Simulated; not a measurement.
# Sn3Se2: one candidate structure

Aim: relax Sn3Se2 from this start, anti-A-type sesquioxide type (P-3m1, No. 164), and see where it ends.

Method: DFT PBE, scalar-relativistic, plane waves, PAW.

**1. Starting point**

The structure is trigonal, space group P-3m1 (No. 164). The conventional cell has a = 4.545 Å, b = 4.545 Å, c = 7.072 Å, α = 90.00°, β = 90.00°, γ = 120.00°. Sn (site symmetry -3m) has 6 Se at 3.14 Å as nearest neighbours. Sn (site symmetry 3m) is surrounded by 4 Se at 2.74 to 2.83 Å. Se (site symmetry 3m) has 7 Sn at 2.74 to 3.14 Å as nearest neighbours.

Structure file:

```xyz
5
Lattice="4.5454 0.0000 0.0000 -2.2727 3.9365 0.0000 0.0000 0.0000 7.0719" Properties=species:S:1:pos:R:3 pbc="T T T"
Sn    0.0000    0.0000    0.0000
Sn    0.0000    2.6243    4.5614
Sn    2.2727    1.3122    2.5105
Se    0.0000    2.6243    1.7326
Se    2.2727    1.3122    5.3393
```

**2. Quick check of gap, pressure and forces**

File input.yaml:

```yaml
crystal:
  lattice:
    - [4.5454229572, 0.0, 0.0]
    - [-2.2727114786, 3.9364517519, 0.0]
    - [0.0, 0.0, 7.0719397786]
  atoms:
    - { symbol: Sn, position: [0.0, 0.0, 0.0] }
    - { symbol: Sn, position: [0.3333333333, 0.6666666667, 0.645] }
    - { symbol: Sn, position: [0.6666666667, 0.3333333333, 0.355] }
    - { symbol: Se, position: [0.3333333333, 0.6666666667, 0.245] }
    - { symbol: Se, position: [0.6666666667, 0.3333333333, 0.755] }
basis:
  ecutwfc: 420
kpoints:
  mp_grid: { grid: [6, 6, 4] }
hamiltonian:
  xc: pbe
scf:
  occupations: { method: gaussian, width: 0.1 }
  lower_state_search: "off"
output:
  forces: true
  stress: true
  eigenvalues: true
```

Run with:

```bash
> dft run input.yaml --threads 1 --pin off --max-ram 2560MiB --backend cpu --events-out ev --progress --plain --runs-dir out
```

What it wrote, cut to the lines that bear on the results:

```text
[...]
SCF converged after 7 iterations
Free energy (F): -29009.630890 eV
[...]
E sigma→0 (E₀):  -29009.624711 eV
Entropy (-TS):   -0.012358 eV (-2.472 meV/atom)
Fermi energy:    11.251597 eV
[...]
--- Forces (eV/Å), atoms counted from 1 ---
  atom   1  Sn     0.00000000     0.00000000     0.00000000
  atom   2  Sn     0.00000000     0.00000000     0.51284939
  atom   3  Sn     0.00000000    -0.00000000    -0.51284939
  atom   4  Se    -0.00000000     0.00000000    -1.35907867
  atom   5  Se     0.00000000    -0.00000000     1.35907867
[...]
--- Stress (GPa, compression-positive) ---
       13.275627      -0.000000       0.000000
       -0.000000      13.275627       0.000000
        0.000000       0.000000      10.597713
  P = ⅓ Tr σ = 12.3830 GPa (123.830 kbar)
--- Band table (eV; the first three rows and the last of 24) ---
[...]
```

It took 6.1 s on 1 thread of Intel Xeon Platinum 8488C (Sapphire Rapids), shared host; peak memory 0.47 GiB.

From the probe: pressure 12.4 GPa, largest force 1.36 eV/Å, gap on this mesh none (metal). Stress or forces are large, so a loose relaxation on a coarse mesh comes first.

[end of part 1 of 3]
